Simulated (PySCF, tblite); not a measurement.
# C7H16P2: geometry, infrared bands and NMR shifts

Wanted: the infrared bands and NMR shifts of C7H16P2 (`CC(C)=PCCP(C)C`), by calculation.

Programs: tblite 0.8.0 and PySCF 2.14.0, with density-fitted response routines of our own. Each step states its level of theory. These are calculated values for one molecule in the gas phase, unless marked as measured. Atoms count from 0, in the outputs and in this text.

## (1) The molecule as given

25 atoms, charge 0, multiplicity 1; geometry from: force field or distance geometry start.

Bonds of the start (Å): C0–C1 1.52, C1–C2 1.54, C1–P3 1.75, P3–C4 1.88, C4–C5 1.53, C5–P6 1.85, P6–C7 1.83, P6–C8 1.83, C0–H9 1.10, C0–H10 1.09, C0–H11 1.09, C2–H12 1.09, C2–H13 1.10, C2–H14 1.10, C4–H15 1.09, C4–H16 1.10, C5–H17 1.09, C5–H18 1.11, C7–H19 1.09, C7–H20 1.10, C7–H21 1.10, C8–H22 1.09, C8–H23 1.09, C8–H24 1.10.

## (2) Relaxing the molecule with GFN2-xTB

What the job is given:

```
{"job": {"kind": "relax", "xc": "GFN2-xTB", "basis": "xTB"}, "charge": 0, "multiplicity": 1}
C      2.992000    -0.970500    -0.823300
C      2.916900     0.305400     0.007600
C      4.296600     0.961500     0.210100
P      1.494100     1.029700     0.736300
C      0.119600    -0.153400     0.238100
C     -1.237600     0.287700     0.793700
P     -2.608700    -0.851600     0.290100
C     -2.878600    -0.295300    -1.430600
C     -4.012600    -0.010800     1.116100
H      2.007900    -1.436800    -0.969100
H      3.401900    -0.725000    -1.803900
H      3.638800    -1.690600    -0.326100
H      4.958000     0.261000     0.709400
H      4.702300     1.224100    -0.776100
H      4.216800     1.880700     0.815400
H      0.355700    -1.159300     0.600100
H      0.079400    -0.178000    -0.860400
H     -1.476100     1.303800     0.477200
H     -1.192800     0.299700     1.898600
H     -2.049500    -0.609500    -2.069200
H     -2.982900     0.794200    -1.498100
H     -3.801500    -0.743900    -1.832300
H     -4.958800    -0.450400     0.817500
H     -4.055800     1.050800     0.867400
H     -3.935900    -0.099300     2.205000
```

Command:

```
$ OMP_NUM_THREADS=1 python probes_run.py task.json out
```

One launch serves the whole session: the jobs run in the order shown.

What it wrote:

```text
step      E/eV     max force
  0    -765.56797    2.342
  1    -765.69663    0.846
  2    -765.73161    0.498
  3    -765.74096    0.194
  4    -765.74604    0.191
  5    -765.74873    0.177
  6    -765.75332    0.155
  7    -765.75656    0.118
  8    -765.75882    0.103
  9    -765.76055    0.113
 10    -765.76255    0.110
 11    -765.76460    0.115
 12    -765.76641    0.090
 13    -765.76790    0.089
 14    -765.76927    0.096
 15    -765.77037    0.070
 16    -765.77095    0.047
 17    -765.77119    0.030
 18    -765.77135    0.027
 19    -765.77156    0.035
 20    -765.77180    0.047
 21    -765.77203    0.039
 22    -765.77225    0.028
 23    -765.77246    0.034
 24    -765.77267    0.043
 25    -765.77285    0.042
 26    -765.77296    0.026
 27    -765.77304    0.019
 28    -765.77312    0.028
 29    -765.77321    0.043
 30    -765.77333    0.043
 31    -765.77345    0.026
 32    -765.77355    0.021
 33    -765.77363    0.018
 34    -765.77372    0.027
 35    -765.77381    0.025
 36    -765.77392    0.025
 37    -765.77405    0.025
 38    -765.77421    0.032
 39    -765.77440    0.033
 40    -765.77455    0.025
 41    -765.77463    0.015
 42    -765.77468    0.016
 43    -765.77474    0.020
 44    -765.77481    0.021
 45    -765.77488    0.021
 46    -765.77495    0.017
 47    -765.77502    0.018
 48    -765.77510    0.023
 49    -765.77520    0.024
 50    -765.77531    0.027
 51    -765.77540    0.027
 52    -765.77551    0.024
 53    -765.77563    0.025
 54    -765.77575    0.026
 55    -765.77583    0.025
 56    -765.77588    0.022
 57    -765.77592    0.020
 58    -765.77597    0.017
 59    -765.77602    0.018
 60    -765.77605    0.014
 61    -765.77607    0.009
```

Relaxation path: (not every step is listed)

| step | energy from step 0 (eV) | largest force (eV/Å) |
| --- | --- | --- |
| 0 | 0.0000 | 2.3419 |
| 1 | -0.1287 | 0.8462 |
| 2 | -0.1636 | 0.4984 |
| 3 | -0.1730 | 0.1941 |
| 4 | -0.1781 | 0.1913 |
| 5 | -0.1808 | 0.1771 |
| 6 | -0.1854 | 0.1547 |
| 7 | -0.1886 | 0.1178 |
| 8 | -0.1909 | 0.1033 |
| 12 | -0.1984 | 0.0898 |
| 16 | -0.2030 | 0.0468 |
| 20 | -0.2038 | 0.0474 |
| 24 | -0.2047 | 0.0431 |
| 28 | -0.2052 | 0.0284 |
| 32 | -0.2056 | 0.0206 |
| 36 | -0.2060 | 0.0247 |
| 40 | -0.2066 | 0.0247 |
| 44 | -0.2068 | 0.0213 |
| 48 | -0.2071 | 0.0228 |
| 52 | -0.2075 | 0.0237 |
| 56 | -0.2079 | 0.0225 |
| 57 | -0.2080 | 0.0197 |
| 58 | -0.2080 | 0.0172 |
| 59 | -0.2081 | 0.0180 |
| 60 | -0.2081 | 0.0142 |
| 61 | -0.2081 | 0.0091 |

Close pairs (by a distance rule), those that changed most:

| bond | before (Å) | after (Å) | change (Å) |
| --- | --- | --- | --- |
| C1–P3 | 1.755 | 1.683 | -0.072 |
| C1–C2 | 1.541 | 1.499 | -0.042 |
| C0–C1 | 1.524 | 1.494 | -0.030 |
| P6–C7 | 1.828 | 1.854 | +0.025 |
| P6–C8 | 1.833 | 1.852 | +0.019 |
| C2–H14 | 1.103 | 1.088 | -0.016 |
| C7–H21 | 1.102 | 1.088 | -0.014 |
| C5–P6 | 1.852 | 1.866 | +0.014 |

The next job starts from the end point, and lists it.

## (3) Harmonic vibrations with GFN2-xTB

What the job is given:

```
{"job": {"kind": "ir", "xc": "GFN2-xTB", "basis": "xTB"}, "charge": 0, "multiplicity": 1}
C      2.997330    -0.959759    -0.820926
C      2.880473     0.278196     0.008104
C      4.181060     0.986598     0.241614
P      1.499779     0.950771     0.695326
C      0.118619    -0.212436     0.179544
C     -1.205299     0.252954     0.773214
P     -2.602398    -0.894203     0.310488
C     -2.889553    -0.300454    -1.421993
C     -3.959788     0.061571     1.131041
H      2.043784    -1.450090    -0.989011
H      3.436879    -0.714266    -1.789478
H      3.668643    -1.668497    -0.332390
H      4.888145     0.327366     0.747590
H      4.631516     1.282302    -0.707321
H      4.037357     1.876252     0.851010
H      0.338739    -1.223796     0.530274
H      0.055059    -0.227750    -0.911633
H     -1.437069     1.272040     0.447548
H     -1.138070     0.255113     1.865159
H     -2.087078    -0.651407    -2.067467
H     -2.942220     0.786761    -1.463844
H     -3.824556    -0.724365    -1.783464
H     -4.918988    -0.349212     0.822499
H     -3.914349     1.117437     0.867714
H     -3.868948    -0.046981     2.209866
```

What it wrote:

```text
mode    cm-1     km/mol
  1     -54.0      0.91
  2      30.8      1.89
  3      41.6      0.49
  4      70.4      1.53
  5      88.3      0.49
  6     146.0      0.86
  7     161.2      0.65
  8     175.2      0.57
  9     182.9      0.04
 10     186.4      0.09
 11     204.4      0.07
 12     269.2      0.05
 13     286.2      0.72
 14     323.3      0.22
 15     361.2      0.71
 16     370.9      0.80
 17     386.5      1.77
 18     682.2      6.89
 19     717.1      9.66
 20     719.8     44.33
 21     737.9     31.61
 22     749.1     26.42
 23     757.2      4.41
 24     805.9      6.68
 25     827.3      4.80
 26     871.4     14.18
 27     912.0     52.48
 28     936.3     37.45
 29     964.0      0.73
 30     967.9      0.42
 31    1003.6      5.94
 32    1047.5      4.90
 33    1055.7     11.53
 34    1065.0      1.00
 35    1161.7     10.87
 36    1213.6      9.68
 37    1243.2      0.80
 38    1258.9      1.16
 39    1319.4      0.47
 40    1320.4      0.39
 41    1330.5     65.40
 42    1395.0      4.79
 43    1406.1      1.51
 44    1435.7      0.34
 45    1439.7      1.03
 46    1449.6      1.42
 47    1450.9      1.67
 48    1457.7      4.50
 49    1466.9      4.35
 50    1471.0      0.54
 51    1476.9      1.02
 52    1483.5      6.50
 53    1496.1      0.38
 54    2918.3     12.76
 55    2938.9     10.19
 56    2946.8     24.56
 57    2948.8      8.05
 58    2969.0      3.55
 59    2972.0     47.52
 60    2984.3      1.23
 61    2985.8      2.73
 62    2989.7     25.02
 63    2992.5     91.85
 64    3011.0      9.22
 65    3018.1     32.83
 66    3019.5     12.76
 67    3020.0     10.21
 68    3030.6     18.67
 69    3064.8     17.57
```

Which atoms move in the most intense modes:

| cm⁻¹ | km/mol | atoms |
| --- | --- | --- |
| 720 | 44.3 | P6 20 %, C8 14 %, C4 13 %, C5 11 % |
| 738 | 31.6 | C8 27 %, P6 27 %, C7 17 % |
| 912 | 52.5 | H21 20 %, H22 13 % |
| 936 | 37.5 | H20 18 %, H23 17 %, H24 14 %, H19 12 % |
| 1330 | 65.4 | C1 65 % |
| 2972 | 47.5 | H13 39 %, H12 33 %, H11 10 % |
| 2992 | 91.8 | H12 32 %, H13 28 %, H10 18 %, H11 17 % |
| 3018 | 32.8 | H22 57 %, H21 19 % |

## (4) NMR shieldings: PBE0/pcSseg-1

Settings changed since step 3:

```diff
@@ -1,2 +1,2 @@
-{"job": {"kind": "ir", "xc": "GFN2-xTB", "basis": "xTB"}, "charge": 0, "multiplicity": 1}
+{"job": {"kind": "nmr", "xc": "PBE0", "basis": "pcSseg-1"}, "charge": 0, "multiplicity": 1}
 C      2.997330    -0.959759    -0.820926
```

Level: GIAO PBE0/pcSseg-1 NMR shielding, non-relativistic, gas phase.

What it wrote:

```text
coarse grid: 20776 points
cycle   1  E = -958.2724608499  dE =  6.551e-01  |g| = 5.071e-01  |ddm| = 4.449e+00
cycle   2  E = -958.2578270214  dE =  1.463e-02  |g| = 5.621e-01  |ddm| = 9.348e-01
cycle   3  E = -958.3377777558  dE = -7.995e-02  |g| = 1.059e-01  |ddm| = 5.374e-01
cycle   4  E = -958.3404322816  dE = -2.655e-03  |g| = 4.892e-02  |ddm| = 1.658e-01
cycle   5  E = -958.3410588512  dE = -6.266e-04  |g| = 1.231e-02  |ddm| = 5.899e-02
cycle   6  E = -958.3411006086  dE = -4.176e-05  |g| = 3.038e-03  |ddm| = 1.854e-02
cycle   7  E = -958.3411025996  dE = -1.991e-06  |g| = 1.008e-03  |ddm| = 3.725e-03
final grid: 188264 points
cycle   8  E = -958.3978328390  dE = -5.598e-05  |g| = 1.212e-02  |ddm| = 4.314e-02
cycle   9  E = -958.3977924625  dE =  4.038e-05  |g| = 1.710e-02  |ddm| = 2.447e-02
cycle  10  E = -958.3978672220  dE = -7.476e-05  |g| = 3.757e-03  |ddm| = 1.803e-02
cycle  11  E = -958.3978712281  dE = -4.006e-06  |g| = 3.468e-04  |ddm| = 4.162e-03
cycle  12  E = -958.3978712556  dE = -2.752e-08  |g| = 1.564e-04  |ddm| = 6.321e-04
cycle  13  E = -958.3978712618  dE = -6.203e-09  |g| = 4.499e-05  |ddm| = 2.242e-04
cycle  14  E = -958.3978712623  dE = -5.289e-10  |g| = 9.493e-06  |ddm| = 5.796e-05
converged SCF energy = -958.3978712623

GIAO shielding tensors (ppm)
atom      isotropic    diamagn.    paramagn.     s11        s22        s33       span
  0 C      158.610     250.065     -91.455    138.378    159.090    178.361     39.983
  1 C      -26.315     264.240    -290.555   -241.078     -1.673    163.807    404.886
  2 C      154.843     244.291     -89.448    136.012    146.071    182.445     46.433
  3 P       55.526     971.277    -915.751   -252.357     82.486    336.449    588.806
  4 C      158.033     258.209    -100.175    146.325    158.362    169.413     23.087
  5 C      149.604     253.127    -103.523    130.592    146.554    171.667     41.075
  6 P      385.668     967.247    -581.580    359.800    373.245    423.958     64.158
  7 C      169.201     254.159     -84.959    152.674    165.840    189.089     36.415
  8 C      168.328     253.572     -85.244    157.762    160.362    186.861     29.099
  9 H       28.637      34.049      -5.411     23.184     29.785     32.943      9.759
 10 H       29.711      30.819      -1.109     26.111     27.662     35.359      9.248
 11 H       29.683      30.380      -0.696     26.073     27.532     35.445      9.372
 12 H       29.515      26.663       2.852     26.142     27.370     35.032      8.891
 13 H       29.526      27.076       2.450     26.167     27.399     35.011      8.844
 14 H       28.935      29.422      -0.487     24.817     29.243     32.745      7.928
 15 H       29.704      35.602      -5.897     23.803     31.365     33.945     10.142
 16 H       29.845      37.236      -7.391     23.116     32.444     33.976     10.860
 17 H       30.537      35.008      -4.472     26.366     31.455     33.789      7.424
 18 H       29.985      34.287      -4.302     24.770     30.587     34.597      9.827
 19 H       30.386      33.138      -2.752     25.257     29.102     36.798     11.541
 20 H       31.187      32.754      -1.567     27.919     28.977     36.666      8.747
 21 H       30.615      30.022       0.593     26.245     27.432     38.169     11.924
 22 H       30.644      28.501       2.143     26.061     27.493     38.377     12.316
 23 H       30.879      31.299      -0.420     26.963     29.411     36.262      9.299
 24 H       30.535      30.189       0.346     26.058     27.713     37.835     11.777
```

Wall time 64 s (1 thread of Arm Neoverse V2, shared host); peak memory 1.1 GiB.

Shifts follow as δ = σ(reference) − σ, with reference shieldings (ppm) from runs at the same level and on the same kind of geometry: 1H TMS 31.72, 13C TMS 186.9, 31P H3PO4 318.4. The references are single molecules in the gas phase. Atoms listed in one row are averaged.

| atoms | environment | σ (ppm) | δ (ppm) | δ scaled to CDCl3 |
| --- | --- | --- | --- | --- |
| C1 | carbon double-bonded to a heavier main-group atom | -26.3 | 213.2 | 206.2 |
| C5 | sp3 CH2 bonded to P | 149.6 | 37.3 | 34.5 |
| C2 | methyl carbon | 154.8 | 32.1 | 29.4 |
| C4 | sp3 CH2 bonded to P | 158.0 | 28.9 | 26.3 |
| C0 | methyl carbon | 158.6 | 28.3 | 25.7 |
| C7, C8 | methyl carbon bonded to P | 168.8 | 18.2 | 15.8 |
| H12, H13, H14 | hydrogen on a methyl carbon | 29.33 | 2.39 | 2.36 |
| H9, H10, H11 | hydrogen on a methyl carbon | 29.34 | 2.37 | 2.34 |
| H15, H16 | hydrogen on an sp3 CH2 bonded to P | 29.77 | 1.94 | 1.94 |
| H17, H18 | hydrogen on an sp3 CH2 bonded to P | 30.26 | 1.46 | 1.48 |
| H19, H20, H21, H22, H23, H24 | hydrogen on a methyl carbon bonded to P | 30.71 | 1.01 | 1.06 |
| P3 | phosphorus bonded to 2 C | 55.5 | 262.8 | – |
| P6 | phosphorus bonded to 3 C | 385.7 | -67.3 | – |

The scaled column applies a straight-line fit of computed shieldings to shifts measured in CDCl3 (root-mean-square error 0.16 ppm for H, 1.9 ppm for C).

The run also stored atomic charges by several schemes (e):

| atoms | Mulliken | IAO | Hirshfeld | ESP fit |
| --- | --- | --- | --- | --- |
| C0 | -0.18 | -0.42 | -0.12 | -0.55 |
| C1 | -0.60 | -0.19 | -0.03 | 0.42 |
| C2 | -0.17 | -0.42 | -0.12 | -0.55 |
| P3 | 0.37 | 0.28 | 0.06 | -0.50 |
| C4 | -0.51 | -0.43 | -0.12 | 0.40 |
| C5 | -0.42 | -0.43 | -0.12 | -0.37 |
| P6 | 0.26 | 0.49 | 0.15 | -0.17 |
| C7, C8 | -0.48 | -0.61 | -0.17 | -0.42 |

Mayer bond orders: C0–C1 1.02, C1–C2 1.06, C1–P3 1.78, P3–C4 0.91, C4–C5 1.03, C5–P6 0.95, P6–C7 0.98, P6–C8 0.98.

## (5) Results

| quantity | value |
| --- | --- |
| strongest single infrared mode (GFN2-xTB) | 2992 cm⁻¹, 92 km/mol |
| zero-point energy (GFN2-xTB) | 131.8 kcal/mol |
| 13C shifts against TMS (PBE0/pcSseg-1) | 213.2, 37.3, 32.1, 28.9, 28.3, 18.2 ppm |
| 1H shifts against TMS (PBE0/pcSseg-1) | 2.39, 2.37, 1.94, 1.46, 1.01 ppm |
| 31P shifts against H3PO4 (PBE0/pcSseg-1) | 262.8, -67.3 ppm |

What this shows: Relaxing lowered the energy by 0.208 eV in 61 steps; the bonded pair that moved most is C1–P3, from 1.755 to 1.683 Å. The lowest mode is imaginary (54i cm⁻¹), so the xTB geometry is not a minimum. Unscaled tight-binding wavenumbers are off by several per cent, some by more. Its intensities can rank the bands wrongly. At PBE0/pcSseg-1: Shielding is most anisotropic at P3 (span 589 ppm, paramagnetic term -916 ppm).
